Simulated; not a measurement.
# C₂H₃FO₂ with the probe H: a probe moved round a molecule

How does the energy of C₂H₃FO₂ (SMILES OC(O)=CF) with the probe H change over two coordinates at once? A grid of runs gives the map.

Computed with an electronic-structure code. Level: UKS PBE-D4/def2-SVP.

## 1. Where the work starts

8 atoms, charge 0, spin multiplicity 1.

Atoms are counted from 1 here; the program's logs count them from 0.

Bond lengths: O1–C2 1.360 Å, O1–H6 0.980 Å, C2–O3 1.349 Å, C2–C4 1.353 Å, O3–H7 0.976 Å, C4–F5 1.373 Å, C4–H8 1.095 Å. Angles: C2–O1–H6 106.7°, O1–C2–O3 113.6°, O1–C2–C4 123.0°, O3–C2–C4 123.4°, C2–O3–H7 106.6°, C2–C4–F5 116.9°, C2–C4–H8 126.6°, F5–C4–H8 116.6°.

Geometry (Å):

```xyz
8
charge 0, multiplicity 1
O     0.6093    1.2455    0.0420
C     0.2703   -0.0663    0.1571
O     1.1717   -0.7995    0.8426
C    -0.8656   -0.5824   -0.3664
F    -1.6908    0.2865   -1.0356
H    -0.1071    1.6776   -0.4680
H     1.8990   -0.1937    1.0823
H    -1.1947   -1.6248   -0.3099
```

This geometry comes from a loose relaxation at PBE in a small basis, which is not shown.

## 2. The minimum at this level

input.yaml

```yaml
crystal:
  periodic: [false, false, false]
  atoms:
    - { symbol: O, position_ang: [0.609298, 1.24554, 0.04204] }
    - { symbol: C, position_ang: [0.270346, -0.066255, 0.157101] }
    - { symbol: O, position_ang: [1.171702, -0.79953, 0.842569] }
    - { symbol: C, position_ang: [-0.865558, -0.582351, -0.366408] }
    - { symbol: F, position_ang: [-1.690841, 0.286491, -1.035592] }
    - { symbol: H, position_ang: [-0.107092, 1.677566, -0.467993] }
    - { symbol: H, position_ang: [1.898981, -0.193747, 1.082333] }
    - { symbol: H, position_ang: [-1.194736, -1.624814, -0.309852] }
basis:
  gaussian: { orbitals: def2-SVP }
hamiltonian:
  xc: pbe
  dispersion: d4
output:
  forces: true
relax:
  f_tol: 0.003
  max_steps: 120
```

Launch:

```sh
> dft run input.yaml --threads 1 --pin off --max-ram 2560MiB --backend cpu --events-out ev --progress --plain --runs-dir out
```

The program printed, cut to the lines that bear on the results:

```text
Warning: RAYON_NUM_THREADS=1 ignored (pool sized by the plan → 1); use --threads N
[...]
Functional definition: PBE
[...]
924 factors; their error is unknown
[...]
mean field -8916.55950496 eV, -327.6775179461 hartree, gradient 3.6e-5 eV, S^2 0.000000; 0 other end points of the search recorded, 0 dependent functions left out
[...]
reference -8916.55952714 eV, -327.6775187614 hartree; 20, 20 occupied and 65, 65 virtual orbitals, 924 factors
relax step   1: F+E_penalty+E_count = -8916.67666778 eV  Δ(F+E_penalty+E_count) = +0.000e0 eV  max|allowed force component| = 1.611e-2 eV/Å  Δτ_max = 0.0000 Å  (27 SCF iters, accepted)
[...]
relax step   4: F+E_penalty+E_count = -8916.67674514 eV  Δ(F+E_penalty+E_count) = -9.088e-6 eV  max|allowed force component| = 5.252e-3 eV/Å  Δτ_max = 0.0016 Å  (22 SCF iters, accepted)
[...]
relax step   7: F+E_penalty+E_count = -8916.67678477 eV  Δ(F+E_penalty+E_count) = -2.325e-5 eV  max|allowed force component| = 5.115e-2 eV/Å  Δτ_max = 0.0228 Å  (30 SCF iters, accepted)
[...]
relax step  10: F+E_penalty+E_count = -8916.67757146 eV  Δ(F+E_penalty+E_count) = +8.285e-6 eV  max|allowed force component| = 5.487e-2 eV/Å  Δτ_max = 0.0026 Å  (32 SCF iters, rejected (line search))
[...]
relax step  13: F+E_penalty+E_count = -8916.67793677 eV  Δ(F+E_penalty+E_count) = -4.143e-5 eV  max|allowed force component| = 4.474e-3 eV/Å  Δτ_max = 0.0083 Å  (31 SCF iters, accepted)
[...]
relax step  14: F+E_penalty+E_count = -8916.67793160 eV  Δ(F+E_penalty+E_count) = +5.177e-6 eV  max|allowed force component| = 1.063e-2 eV/Å  Δτ_max = 0.0073 Å  (31 SCF iters, rejected (line search))
[...]
relax step  15: F+E_penalty+E_count = -8916.67794277 eV  Δ(F+E_penalty+E_count) = -5.999e-6 eV  max|allowed force component| = 1.214e-3 eV/Å  Δτ_max = 0.0031 Å  (22 SCF iters, accepted)
924 factors; their error is unknown
[...]
mean field -8916.56077222 eV, -327.6775645170 hartree, gradient 2.5e-5 eV, S^2 0.000000; 1 other end points of the search recorded, 0 dependent functions left out
[...]
reference -8916.56079458 eV, -327.6775653387 hartree; 20, 20 occupied and 65, 65 virtual orbitals, 924 factors
Total energy: -8916.67796513 eV, -327.6818712771 hartree
Atom 0 at     0.580932     1.266258     0.081378 Å, force    -0.000373    -0.000713    -0.000040 eV/Å
Atom 1 at     0.251901    -0.048531     0.192157 Å, force     0.001095    -0.000726     0.001014 eV/Å
Atom 2 at     1.119575    -0.765950     0.935173 Å, force    -0.000258     0.001214    -0.000404 eV/Å
Atom 3 at    -0.855747    -0.581601    -0.373080 Å, force    -0.000295     0.000180     0.000158 eV/Å
Atom 4 at    -1.691900     0.279399    -1.036819 Å, force     0.000268    -0.000254    -0.000002 eV/Å
Atom 5 at    -0.094117     1.674520    -0.499726 Å, force    -0.000063     0.000600    -0.000176 eV/Å
Atom 6 at     1.948427    -0.250202     0.979234 Å, force    -0.000467    -0.000499    -0.000319 eV/Å
Atom 7 at    -1.166972    -1.630995    -0.334119 Å, force     0.000092     0.000198    -0.000231 eV/Å
Dipole moment:     0.261546     0.145319    -0.013231 e Å
```

Run time: 30 s. Hardware: 1 thread of Intel Xeon Platinum 8488C (Sapphire Rapids), shared host; peak memory 0.13 GiB.

The steps of the relaxation:

```tsv
step	energy from step 1 (eV)	largest force component (eV/Å)
1	0.0000	0.0161
2	0.0000	0.0062
3	-0.0001	0.0103
4	-0.0001	0.0053
5	-0.0001	0.0021
6	-0.0001	0.0089
7	-0.0001	0.0512
8	-0.0002	0.0396
9	-0.0009	0.0314
10	-0.0009	0.0549
11	-0.0010	0.0199
12	-0.0012	0.0169
13	-0.0013	0.0045
14	-0.0013	0.0106
15	-0.0013	0.0012
```

Close pairs (by a distance rule), those that changed most:

```tsv
bond	before (Å)	after (Å)	change (Å)
C4–F5	1.373	1.372	-0.001
O3–H7	0.976	0.977	+0.001
C4–H8	1.095	1.095	+0.001
C2–O3	1.349	1.349	-0.000
O1–C2	1.360	1.360	+0.000
C2–C4	1.353	1.353	-0.000
O1–H6	0.980	0.980	+0.000
```

## 3. The part H radical alone, at the geometry typed

input.yaml

```yaml
crystal:
  periodic: [false, false, false]
  atoms:
    - { symbol: H, position_ang: [0.0, 0.0, 0.0] }
magnetization:
  spin_polarized: true
  initial_magnetization: 1
basis:
  gaussian: { orbitals: def2-SVP }
hamiltonian:
  xc: pbe
```

Launch:

```sh
> dft run input.yaml --threads 1 --pin off --max-ram 2560MiB --backend cpu --events-out ev --progress --plain --runs-dir out
```

The program printed:

```text
Warning: RAYON_NUM_THREADS=1 ignored (pool sized by the plan → 1); use --threads N
Engine: dft, x86_64-unknown-linux-gnu
[... 1 set-up line as earlier in the session ...]
  parameter kappa = 0.804
  parameter beta = 0.06672455060314922
  exchange = pbe_x(kappa = kappa, mu = beta*pi^2/3)
  correlation = pbe_c(beta = beta)
46 factors; their error is unknown
mean field evaluation 1: about -13.5666 eV, gradient 4.0e-1 eV
mean field evaluation 2: about -13.5686 eV, gradient 4.7e-2 eV
mean field evaluation 4: about -13.5684 eV, gradient 7.8e-5 eV
mean field -13.56837465 eV, -0.4986285714 hartree, gradient 7.3e-5 eV, S^2 0.750000; 0 other end points of the search recorded, 0 dependent functions left out
reference -13.56839860 eV, -0.4986294516 hartree; 1, 0 occupied and 4, 5 virtual orbitals, 46 factors
Total energy: -13.56839860 eV, -0.4986294516 hartree
```

Run time: 0.09 s. Hardware: 1 thread of Intel Xeon Platinum 8488C (Sapphire Rapids), shared host; peak memory 0.074 GiB.

## 4. Plan of the scan

The probe is moved over a plane parallel to the molecule's main plane, 1.96 Å above it (x and y are the axes of that plane, centred on the molecule).

First coordinate, x of the probe's H atom: 11 values from −3.35 Å. Second coordinate, y of the probe's H atom: 11 values from −3.35 Å.

Nothing else is relaxed (molecule and probe rigid). Energies count from molecule and probe far apart, each relaxed in its own basis (no counterpoise correction). Points are written as (first, second).

The probe H moves over a plane: parallel to the molecule's main plane, 1.96 Å above it. The molecule is turned into the frame of its main axes, as the inputs below show.

Below, 3 of the grid's runs; all are launched alike.

## 5. Point (3.35 Å, 0.67 Å)

input.yaml

```yaml
crystal:
  periodic: [false, false, false]
  atoms:
    - { symbol: O, position_ang: [-0.532733, 1.322678, 0.00515] }
    - { symbol: C, position_ang: [-0.443238, -0.034213, 0.011562] }
    - { symbol: O, position_ang: [-1.638555, -0.658617, -0.019428] }
    - { symbol: C, position_ang: [0.737166, -0.695269, 0.02549] }
    - { symbol: F, position_ang: [1.87736, 0.065421, -0.022774] }
    - { symbol: H, position_ang: [0.384392, 1.662782, 0.062255] }
    - { symbol: H, position_ang: [-2.307198, -0.004248, 0.262798] }
    - { symbol: H, position_ang: [0.875887, -1.7815, 0.047049] }
    - { symbol: H, position_ang: [3.35, 0.67, 1.96] }
magnetization:
  spin_polarized: true
  initial_magnetization: 1
basis:
  gaussian: { orbitals: def2-SVP }
hamiltonian:
  xc: pbe
  dispersion: d4
output:
  forces: true
```

Launch:

```sh
> dft run input.yaml --threads 1 --pin off --max-ram 2560MiB --backend cpu --events-out ev --progress --plain --runs-dir out
```

The program printed, cut to the lines that bear on the results:

```text
Warning: RAYON_NUM_THREADS=1 ignored (pool sized by the plan → 1); use --threads N
[...]
[... 1 set-up line as earlier in the session ...]
[...]
982 factors; their error is unknown
[...]
mean field -8930.13231271 eV, -328.1763094312 hartree, gradient 1.5e-5 eV, S^2 0.750047; 0 other end points of the search recorded, 0 dependent functions left out
[...]
reference -8930.13234769 eV, -328.1763107164 hartree; 21, 20 occupied and 69, 70 virtual orbitals, 982 factors
Total energy: -8930.26015822 eV, -328.1810076668 hartree
Atom 0 at    -0.532733     1.322678     0.005150 Å, force     0.002915    -0.010344     0.001086 eV/Å
Atom 1 at    -0.443238    -0.034213     0.011562 Å, force    -0.006209     0.010878     0.005343 eV/Å
Atom 2 at    -1.638555    -0.658617    -0.019428 Å, force     0.012783     0.003130    -0.000071 eV/Å
Atom 3 at     0.737166    -0.695269     0.025490 Å, force    -0.041966    -0.038129    -0.005235 eV/Å
Atom 4 at     1.877360     0.065421    -0.022774 Å, force     0.009072     0.013406    -0.038200 eV/Å
Atom 5 at     0.384392     1.662782     0.062255 Å, force    -0.000564     0.006061     0.000502 eV/Å
Atom 6 at    -2.307198    -0.004248     0.262798 Å, force    -0.000515     0.000442    -0.000673 eV/Å
Atom 7 at     0.875887    -1.781500     0.047049 Å, force     0.002926     0.003630     0.003026 eV/Å
Atom 8 at     3.350000     0.670000     1.960000 Å, force     0.021558     0.010927     0.034223 eV/Å
Dipole moment:    -0.211696     0.188050     0.104167 e Å
```

Run time: 3.9 s. Hardware: 1 thread of Intel Xeon Platinum 8488C (Sapphire Rapids), shared host; peak memory 0.15 GiB.

On the map this point reads −14 meV.

## 6. Grid point (0.67 Å, −0.67 Å)

Changes to input.yaml since step 5:

```diff
@@ -11,3 +11,3 @@
     - { symbol: H, position_ang: [0.875887, -1.7815, 0.047049] }
-    - { symbol: H, position_ang: [3.35, 0.67, 1.96] }
+    - { symbol: H, position_ang: [0.67, -0.67, 1.96] }
 magnetization:
```

Launch:

```sh
> dft run input.yaml --threads 1 --pin off --max-ram 2560MiB --backend cpu --events-out ev --progress --plain --runs-dir out
```

The program printed, cut to the lines that bear on the results:

```text
Warning: RAYON_NUM_THREADS=1 ignored (pool sized by the plan → 1); use --threads N
[...]
[... 1 set-up line as earlier in the session ...]
[...]
982 factors; their error is unknown
[...]
mean field -8930.13164370 eV, -328.1762848452 hartree, gradient 4.4e-5 eV, S^2 0.754124; 0 other end points of the search recorded, 0 dependent functions left out
[...]
reference -8930.13167194 eV, -328.1762858833 hartree; 21, 20 occupied and 69, 70 virtual orbitals, 982 factors
Total energy: -8930.27539993 eV, -328.1815677893 hartree
Atom 0 at    -0.532733     1.322678     0.005150 Å, force     0.091884    -0.413177     0.122772 eV/Å
Atom 1 at    -0.443238    -0.034213     0.011562 Å, force    -1.123852     0.631388    -0.801424 eV/Å
Atom 2 at    -1.638555    -0.658617    -0.019428 Å, force     0.405009     0.046212     0.093810 eV/Å
Atom 3 at     0.737166    -0.695269     0.025490 Å, force     0.834986    -0.110662     0.843151 eV/Å
Atom 4 at     1.877360     0.065421    -0.022774 Å, force    -0.253009    -0.134885    -0.275436 eV/Å
Atom 5 at     0.384392     1.662782     0.062255 Å, force     0.048894     0.046019     0.054211 eV/Å
Atom 6 at    -2.307198    -0.004248     0.262798 Å, force    -0.031113     0.023687     0.005943 eV/Å
Atom 7 at     0.875887    -1.781500     0.047049 Å, force    -0.065154    -0.008004    -0.191251 eV/Å
Atom 8 at     0.670000    -0.670000     1.960000 Å, force     0.092355    -0.080579     0.148223 eV/Å
Dipole moment:    -0.279093     0.232077    -0.173852 e Å
```

It took 4.8 s on 1 thread of Intel Xeon Platinum 8488C (Sapphire Rapids), shared host; peak memory 0.15 GiB.

On the map this point reads −29 meV.

## 7. The run at (−3.35 Å, 0.00 Å)

Changes to input.yaml since step 6:

```diff
@@ -11,3 +11,3 @@
     - { symbol: H, position_ang: [0.875887, -1.7815, 0.047049] }
-    - { symbol: H, position_ang: [0.67, -0.67, 1.96] }
+    - { symbol: H, position_ang: [-3.35, 0.0, 1.96] }
 magnetization:
```

Launch:

```sh
> dft run input.yaml --threads 1 --pin off --max-ram 2560MiB --backend cpu --events-out ev --progress --plain --runs-dir out
```

The program printed, cut to the lines that bear on the results:

```text
Warning: RAYON_NUM_THREADS=1 ignored (pool sized by the plan → 1); use --threads N
[...]
[... 1 set-up line as earlier in the session ...]
[...]
982 factors; their error is unknown
[...]
mean field -8930.13569623 eV, -328.1764337732 hartree, gradient 2.9e-5 eV, S^2 0.750442; 0 other end points of the search recorded, 0 dependent functions left out
[...]
reference -8930.13572885 eV, -328.1764349719 hartree; 21, 20 occupied and 69, 70 virtual orbitals, 982 factors
Total energy: -8930.26610041 eV, -328.1812260381 hartree
Atom 0 at    -0.532733     1.322678     0.005150 Å, force     0.003905    -0.010504    -0.002373 eV/Å
Atom 1 at    -0.443238    -0.034213     0.011562 Å, force    -0.024322     0.000822     0.006945 eV/Å
Atom 2 at    -1.638555    -0.658617    -0.019428 Å, force     0.139312    -0.056684    -0.081514 eV/Å
Atom 3 at     0.737166    -0.695269     0.025490 Å, force     0.018560     0.001892     0.003940 eV/Å
Atom 4 at     1.877360     0.065421    -0.022774 Å, force    -0.009637    -0.008408    -0.002344 eV/Å
Atom 5 at     0.384392     1.662782     0.062255 Å, force     0.000335     0.001510     0.001671 eV/Å
Atom 6 at    -2.307198    -0.004248     0.262798 Å, force    -0.111815     0.054383     0.047984 eV/Å
Atom 7 at     0.875887    -1.781500     0.047049 Å, force     0.000402    -0.000210     0.000342 eV/Å
Atom 8 at    -3.350000     0.000000     1.960000 Å, force    -0.016740     0.017200     0.025349 eV/Å
Dipole moment:    -0.187229     0.187143     0.124376 e Å
```

Run time: 3.9 s. Hardware: 1 thread of Intel Xeon Platinum 8488C (Sapphire Rapids), shared host; peak memory 0.15 GiB.

On the map this point reads −20 meV.

## 8. Energy over the grid

121 points were computed. Energies in meV, from molecule and probe far apart, each relaxed in its own basis (no counterpoise correction):

```csv
"y of the probe's H atom (Å) ↓, x of the probe's H atom (Å) →",−3.35,−2.68,−2.01,−1.34,−0.67,0.00,0.67,1.34,2.01,2.68,3.35
3.35,−9,−14,−19,−21,−20,−20,−22,−21,−16,−11,−7
2.68,−15,−21,−21,−13,−1,−1,−16,−26,−25,−19,−12
2.01,−22,−26,−16,18,58,56,9,−24,−28,−24,−18
1.34,−28,−28,−2,71,150,138,50,−3,−10,−15,−20
0.67,−28,−18,41,139,204,163,77,61,53,15,−14
0.00,−20,12,111,198,163,79,36,106,114,40,−9
−0.67,−11,31,119,188,148,65,−29,34,89,27,−12
−1.34,−14,10,52,84,76,26,−24,8,41,3,−17
−2.01,−19,−16,−5,1,6,12,19,28,16,−10,−17
−2.68,−17,−21,−22,−22,−17,−4,9,8,−4,−13,−13
−3.35,−10,−14,−18,−19,−18,−14,−10,−10,−12,−12,−9
```

The charge on the probe (e) at each point:

```
y of the probe's H atom (Å) ↓, x of the probe's H atom (Å) →   −3.35   −2.68   −2.01   −1.34   −0.67    0.00    0.67    1.34    2.01    2.68    3.35
                                                        3.35   0.000   0.000  −0.002  −0.004  −0.004   0.000   0.004   0.005   0.003   0.002   0.001
                                                        2.68   0.001  −0.001  −0.006  −0.014  −0.019  −0.011   0.001   0.006   0.004   0.002   0.001
                                                        2.01   0.004   0.001  −0.011  −0.032  −0.046  −0.034  −0.008   0.003   0.002   0.000  −0.001
                                                        1.34   0.009   0.005  −0.010  −0.033  −0.048  −0.036  −0.012  −0.004  −0.007  −0.007  −0.003
                                                        0.67   0.012   0.000  −0.010  −0.012  −0.022  −0.044  −0.036  −0.015  −0.018  −0.015  −0.007
                                                        0.00   0.007  −0.024  −0.030  −0.015  −0.047  −0.116  −0.111  −0.045  −0.021  −0.017  −0.008
                                                       −0.67   0.001  −0.028  −0.046  −0.034  −0.070  −0.146  −0.143  −0.076  −0.017  −0.010  −0.005
                                                       −1.34  −0.002  −0.019  −0.034  −0.029  −0.048  −0.112  −0.125  −0.079  −0.016  −0.003  −0.002
                                                       −2.01  −0.002  −0.009  −0.015  −0.013  −0.017  −0.052  −0.070  −0.045  −0.008   0.001   0.001
                                                       −2.68  −0.001  −0.003  −0.005  −0.004  −0.003  −0.008  −0.013  −0.007   0.001   0.002   0.001
                                                       −3.35   0.000  −0.001  −0.001   0.000   0.001   0.002   0.002   0.003   0.003   0.002   0.001
```

## 9. Summary of results

```
               quantity                                                                                  value
           lowest point                                     (0.67 Å, −0.67 Å) [nearest 1 C at 1.94 Å], −29 meV
 highest computed point                                            (−0.67 Å, 0.67 Å), 233 meV above the lowest
charge on the probe (e)  −0.146 at (0.00 Å, −0.67 Å) to 0.012 at (−3.35 Å, 0.67 Å); −0.143 at the lowest point
time for the whole task                                                         9 min on 1 thread, shared host
```

In words: The lowest computed point is at (0.67 Å, −0.67 Å) [nearest 1 C at 1.94 Å], −29 meV from molecule and probe far apart, each relaxed in its own basis (no counterpoise correction). The grid is coarse, so the lowest point of the scanned range may lie between grid points; coordinates that were held can hide deeper minima. The highest computed point, (−0.67 Å, 0.67 Å) [nearest 1 O and 1 C at 2.07 Å], lies 233 meV above the lowest. No counterpoise correction was made, so wells between separate parts tend to come out somewhat too deep.
